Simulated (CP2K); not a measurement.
# InNH3Cl (SMILES [NH2][InH][Cl]): BHandHLYP/DZVP-MOLOPT-PBE0-GTH (core potential, admm exchange PBEX, admm type ADMMS, ngrids 4)

What is the vertical ionisation energy of InNH3Cl at BHandHLYP/DZVP-MOLOPT-PBE0-GTH (core potential, admm exchange PBEX, admm type ADMMS, ngrids 4)? 

The calculation is run with CP2K 2026.2.

1 further run of the same task is left out (it didn't finish). Runs told in other sessions of the task aren't counted.

## (1) The system as given

The species is InNH3Cl (6 atoms), meant as a singlet with charge 0. As SMILES, `[NH2][InH][Cl]`. The shape is that of a PBE0-D4/def2-TZVP optimisation.

Bond lengths: N1–In2 1.995 Å, In2–Cl3 2.339 Å, N1–H4 1.007 Å, N1–H5 1.008 Å, In2–H6 1.693 Å. Angles: N1–In2–Cl3 109.2°, N1–In2–H6 131.5°, Cl3–In2–H6 119.1°, In2–N1–H4 121.6°, In2–N1–H5 118.5°, H4–N1–H5 111.0°.

## (2) A single-point energy at BHandHLYP/DZVP-MOLOPT-PBE0-GTH (core potential, admm exchange PBEX, admm type ADMMS, ngrids 4)

Contents of calc.inp:

```
&FORCE_EVAL
   METHOD Quickstep
   &DFT
      BASIS_SET_FILE_NAME BASIS_MOLOPT_UZH
      BASIS_SET_FILE_NAME BASIS_ADMM_UZH
      POTENTIAL_FILE_NAME POTENTIAL_UZH
      CHARGE 0
      MULTIPLICITY 1
      &QS
         METHOD GPW
         EPS_DEFAULT 1.0E-10
      &END QS
      # real-space grids
      &MGRID
         CUTOFF 350
         REL_CUTOFF 50
         NGRIDS 4
      &END MGRID
      # no periodic images
      &POISSON
         PERIODIC NONE
         POISSON_SOLVER MULTIPOLE
      &END POISSON
      &SCF
         SCF_GUESS ATOMIC
         EPS_SCF 1.0E-07
         MAX_SCF 50
         &OT ON
            MINIMIZER CG
            PRECONDITIONER FULL_SINGLE_INVERSE
         &END OT
         &OUTER_SCF
            EPS_SCF 1.0E-07
            MAX_SCF 5
         &END OUTER_SCF
      &END SCF
      # exchange and correlation
      &XC
         &XC_FUNCTIONAL
            &HYB_GGA_XC_BHANDHLYP
            &END HYB_GGA_XC_BHANDHLYP
         &END XC_FUNCTIONAL
         # exact exchange
         &HF
            FRACTION 0.5
            &SCREENING
               EPS_SCHWARZ 1.0E-09
               SCREEN_ON_INITIAL_P F
            &END SCREENING
            &INTERACTION_POTENTIAL
               POTENTIAL_TYPE COULOMB
            &END INTERACTION_POTENTIAL
            &MEMORY
               MAX_MEMORY 1050
            &END MEMORY
         &END HF
      &END XC
      &AUXILIARY_DENSITY_MATRIX_METHOD
         ADMM_TYPE ADMMS
         EXCH_CORRECTION_FUNC PBEX
      &END AUXILIARY_DENSITY_MATRIX_METHOD
      # extra output
      &PRINT
         &MOMENTS
            PERIODIC F
            REFERENCE COM
            MAX_MOMENT 1
         &END MOMENTS
         &MO_CUBES
            NLUMO 1
            NHOMO -1
            WRITE_CUBE F
         &END MO_CUBES
         &HIRSHFELD OFF
         &END HIRSHFELD
      &END PRINT
   &END DFT
   &SUBSYS
      # vacuum box
      &CELL
         ABC [angstrom] 10.6 10 10
         PERIODIC NONE
      &END CELL
      &COORD
         N      4.029550     5.436900     4.325400
         In     5.842450     5.397400     5.157400
         Cl     6.041150     3.477800     6.478700
         H      3.830950     6.010200     3.521300
         H      3.492150     4.584300     4.302700
         H      7.107850     6.522200     5.145300
      &END COORD
      &KIND N
         BASIS_SET ORB DZVP-MOLOPT-PBE0-GTH-q5
         BASIS_SET AUX_FIT admm-dzp-q5
         POTENTIAL GTH-PBE0-q5
      &END KIND
      &KIND In
         BASIS_SET ORB DZVP-MOLOPT-PBE0-GTH-q13
         BASIS_SET AUX_FIT admm-dzp-q13
         POTENTIAL GTH-PBE0-q13
      &END KIND
      &KIND Cl
         BASIS_SET ORB DZVP-MOLOPT-PBE0-GTH-q7
         BASIS_SET AUX_FIT admm-dzp-q7
         POTENTIAL GTH-PBE0-q7
      &END KIND
      &KIND H
         BASIS_SET ORB DZVP-MOLOPT-PBE0-GTH-q1
         BASIS_SET AUX_FIT admm-dzp-q1
         POTENTIAL GTH-PBE0-q1
      &END KIND
   &END SUBSYS
&END FORCE_EVAL

&GLOBAL
   PROJECT calc
   RUN_TYPE ENERGY
   PRINT_LEVEL MEDIUM
&END GLOBAL
```

Launch:

```console
$ OMP_NUM_THREADS=1 cp2k.psmp -i calc.inp > calc.out 2>&1
```

The program printed:

```text
CP2K| version string:                                       CP2K version 2026.2
[...]
 GLOBAL| Method name                                                        CP2K
[...]
 GLOBAL| Run type                                                         ENERGY
[...]
 DFT| Spin restricted Kohn-Sham (RKS) calculation                            RKS
 DFT| Multiplicity                                                             1
[...]
 DFT| Charge                                                                   0
[...]
 FUNCTIONAL| HYB_GGA_XC_BHANDHLYP:
[...]
 QS| Method:                                                                 GPW
[...]
 QS| Density cutoff [a.u.]:                                                175.0
[...]
 QS| Relative density cutoff [a.u.]:                                        25.0
[...]
                             - Atoms:                                          6
[...]
                             - Spherical basis functions:                     66
[...]
 Number of electrons:                                                         28
[...]
     1 OT CG       0.80E-01    3.3     0.19270883       -79.6450559995 -7.96E+01
[...]
    41 OT CG       0.17E+00    2.3     0.00000008       -83.0617992910 -1.11E-12
  *** SCF run converged in    41 steps ***
[...]
  Overlap energy of the core charge distribution:               0.00000030940269
  Self energy of the core charge distribution:               -152.13205652065372
  Core Hamiltonian energy:                                     44.07173061283135
  Hartree energy:                                              38.16328350195178
  Exchange-correlation energy:                                 -7.35247884387446
  Hartree-Fock Exchange energy:                                -5.81227835066805
  Total energy:                                               -83.06179929101043
[...]
                     Mulliken Population Analysis
 #  Atom  Element  Kind  Atomic population                           Net charge
       1     N        1          5.556199                             -0.556199
       2     In       2         12.283434                              0.716566
       3     Cl       3          7.415664                             -0.415664
       4     H        4          0.894305                              0.105695
       5     H        4          0.883079                              0.116921
       6     H        4          0.967318                              0.032682
 # Total charge                             28.000000                 -0.000000
[...]
  Dipole moment [Debye]
    X= -0.1795791E+00 Y=  0.2214587E+01 Z= -0.2475945E+01  Total=      3.3267026
[...]
 HOMO - LUMO gap [eV] :    7.967524
 ENERGY| Total FORCE_EVAL ( QS ) energy [hartree]            -83.061799291010431
[...]
```

Wall time 2.7 min (1 thread of Arm Neoverse V2, shared host); peak memory 0.86 GiB.

## (3) The doublet cation

Contents of mol.inp:

```
&GLOBAL
 PROJECT_NAME mol
 RUN_TYPE ENERGY
 PRINT_LEVEL MEDIUM
&END

&FORCE_EVAL
 METHOD Quickstep
 &DFT
  BASIS_SET_FILE_NAME BASIS_MOLOPT_UZH
  BASIS_SET_FILE_NAME BASIS_ADMM_UZH
  POTENTIAL_FILE_NAME POTENTIAL_UZH
  CHARGE 1
  MULTIPLICITY 2
  SPIN_POLARIZED T
  ! Quickstep
  &QS
   METHOD GPW
   EPS_DEFAULT 1.0E-10
  &END
  ! plane-wave cutoff in Ry
  &MGRID
   CUTOFF 350
   REL_CUTOFF 50
   NGRIDS 4
  &END
  ! no periodic images
  &POISSON
   PERIODIC NONE
   POISSON_SOLVER MULTIPOLE
  &END
  &SCF
   SCF_GUESS ATOMIC
   EPS_SCF 1.0E-07
   MAX_SCF 60
   ADDED_MOS 3
   &DIAGONALIZATION
    ALGORITHM STANDARD
   &END
   &MIXING
    METHOD DIRECT_P_MIXING
    ALPHA 0.4
   &END
  &END
  ! exchange and correlation
  &XC
   &XC_FUNCTIONAL
    &HYB_GGA_XC_BHANDHLYP
    &END
   &END
   ! exact exchange
   &HF
    FRACTION 0.5
    &SCREENING
     EPS_SCHWARZ 1.0E-09
     SCREEN_ON_INITIAL_P F
    &END
    &INTERACTION_POTENTIAL
     POTENTIAL_TYPE COULOMB
    &END
    &MEMORY
     MAX_MEMORY 1050
    &END
   &END
  &END
  &AUXILIARY_DENSITY_MATRIX_METHOD
   ADMM_TYPE ADMMS
   EXCH_CORRECTION_FUNC PBEX
  &END
  &PRINT
   &MOMENTS
    PERIODIC F
    REFERENCE COM
    MAX_MOMENT 1
   &END
   &MO ON
    ENERGIES T
    OCCUPATION_NUMBERS T
    NDIGITS 6
    &EACH
     QS_SCF 0
    &END
    ADD_LAST NUMERIC
   &END
   &HIRSHFELD OFF
   &END
  &END
 &END
 &SUBSYS
  ! box in angstrom
  &CELL
   ABC [angstrom] 10.6 10 10
   PERIODIC NONE
  &END
  &COORD
   N      4.029550     5.436900     4.325400
   In     5.842450     5.397400     5.157400
   Cl     6.041150     3.477800     6.478700
   H      3.830950     6.010200     3.521300
   H      3.492150     4.584300     4.302700
   H      7.107850     6.522200     5.145300
  &END
  &KIND N
   BASIS_SET ORB DZVP-MOLOPT-PBE0-GTH-q5
   BASIS_SET AUX_FIT admm-dzp-q5
   POTENTIAL GTH-PBE0-q5
  &END
  &KIND In
   BASIS_SET ORB DZVP-MOLOPT-PBE0-GTH-q13
   BASIS_SET AUX_FIT admm-dzp-q13
   POTENTIAL GTH-PBE0-q13
  &END
  &KIND Cl
   BASIS_SET ORB DZVP-MOLOPT-PBE0-GTH-q7
   BASIS_SET AUX_FIT admm-dzp-q7
   POTENTIAL GTH-PBE0-q7
  &END
  &KIND H
   BASIS_SET ORB DZVP-MOLOPT-PBE0-GTH-q1
   BASIS_SET AUX_FIT admm-dzp-q1
   POTENTIAL GTH-PBE0-q1
  &END
 &END
&END
```

Launch:

```console
$ OMP_NUM_THREADS=1 cp2k.psmp mol.inp > mol.out
```

The program printed, cut to the lines that bear on the results:

```text
CP2K| version string:                                       CP2K version 2026.2
[...]
 GLOBAL| Method name                                                        CP2K
[...]
 GLOBAL| Run type                                                         ENERGY
[...]
 DFT| Spin unrestricted (spin-polarized) Kohn-Sham calculation               UKS
 DFT| Multiplicity                                                             2
[...]
 DFT| Charge                                                                   1
[...]
 FUNCTIONAL| HYB_GGA_XC_BHANDHLYP:
[...]
 QS| Method:                                                                 GPW
[...]
 QS| Density cutoff [a.u.]:                                                175.0
[...]
 QS| Relative density cutoff [a.u.]:                                        25.0
[...]
                             - Atoms:                                          6
[...]
                             - Spherical basis functions:                     66
[...]
 Number of electrons:                                                         14
[...]
     1 P_Mix/Diag. 0.40E+00    6.4     1.06050501       -78.9673459728 -7.90E+01
[...]
    28 DIIS/Diag.  0.14E-06    5.3     0.00000007       -82.7084856134 -2.61E-12
  *** SCF run converged in    28 steps ***
[...]
  Overlap energy of the core charge distribution:               0.00000030940269
  Self energy of the core charge distribution:               -152.13205652065372
  Core Hamiltonian energy:                                     43.82444458411240
  Hartree energy:                                              38.47111510702707
  Exchange-correlation energy:                                 -7.19919277015895
  Hartree-Fock Exchange energy:                                -5.67279632312535
  Total energy:                                               -82.70848561339587
[...]
  Ideal and single determinant S**2 :                    0.750000       0.756126
[...]
                     Mulliken Population Analysis
 #  Atom  Element  Kind  Atomic population (alpha,beta) Net charge  Spin moment
       1     N        1         3.025560     1.986047    -0.011607     1.039514
[...]
  Dipole moment [Debye]
    X= -0.5102409E+01 Y=  0.3289282E+01 Z= -0.5349082E+01  Total=      8.0911456
 ENERGY| Total FORCE_EVAL ( QS ) energy [hartree]            -82.708485613395865
[...]
```

Run time: 2.5 min. Hardware: 1 thread of Arm Neoverse V2, shared host; peak memory 1.1 GiB.

## (4) What came out

Level: BHandHLYP/DZVP-MOLOPT-PBE0-GTH (core potential, admm exchange PBEX, admm type ADMMS, ngrids 4).

| quantity | value |
| --- | --- |
| singlet InNH3Cl: total energy | -83.06180 Eh |
| singlet InNH3Cl: dipole moment | 3.33 D |
| singlet InNH3Cl: HOMO energy | -8.59 eV |
| singlet InNH3Cl: LUMO energy | -0.62 eV |
| singlet InNH3Cl: HOMO–LUMO gap | 7.97 eV |
| doublet cation: total energy | -82.70849 Eh |
| doublet cation: HOMO energy (highest over α and β) | -14.55 eV |
| doublet cation: LUMO energy (lowest over α and β) | -10.80 eV |
| doublet cation: ⟨S²⟩ | 0.756 |
| vertical ionisation energy (to the doublet cation) | 9.614 eV |

Removing an electron at fixed nuclei costs 9.61 eV (222 kcal/mol). The negative HOMO energy of the first species, 8.59 eV, lies 1.02 eV below that difference.
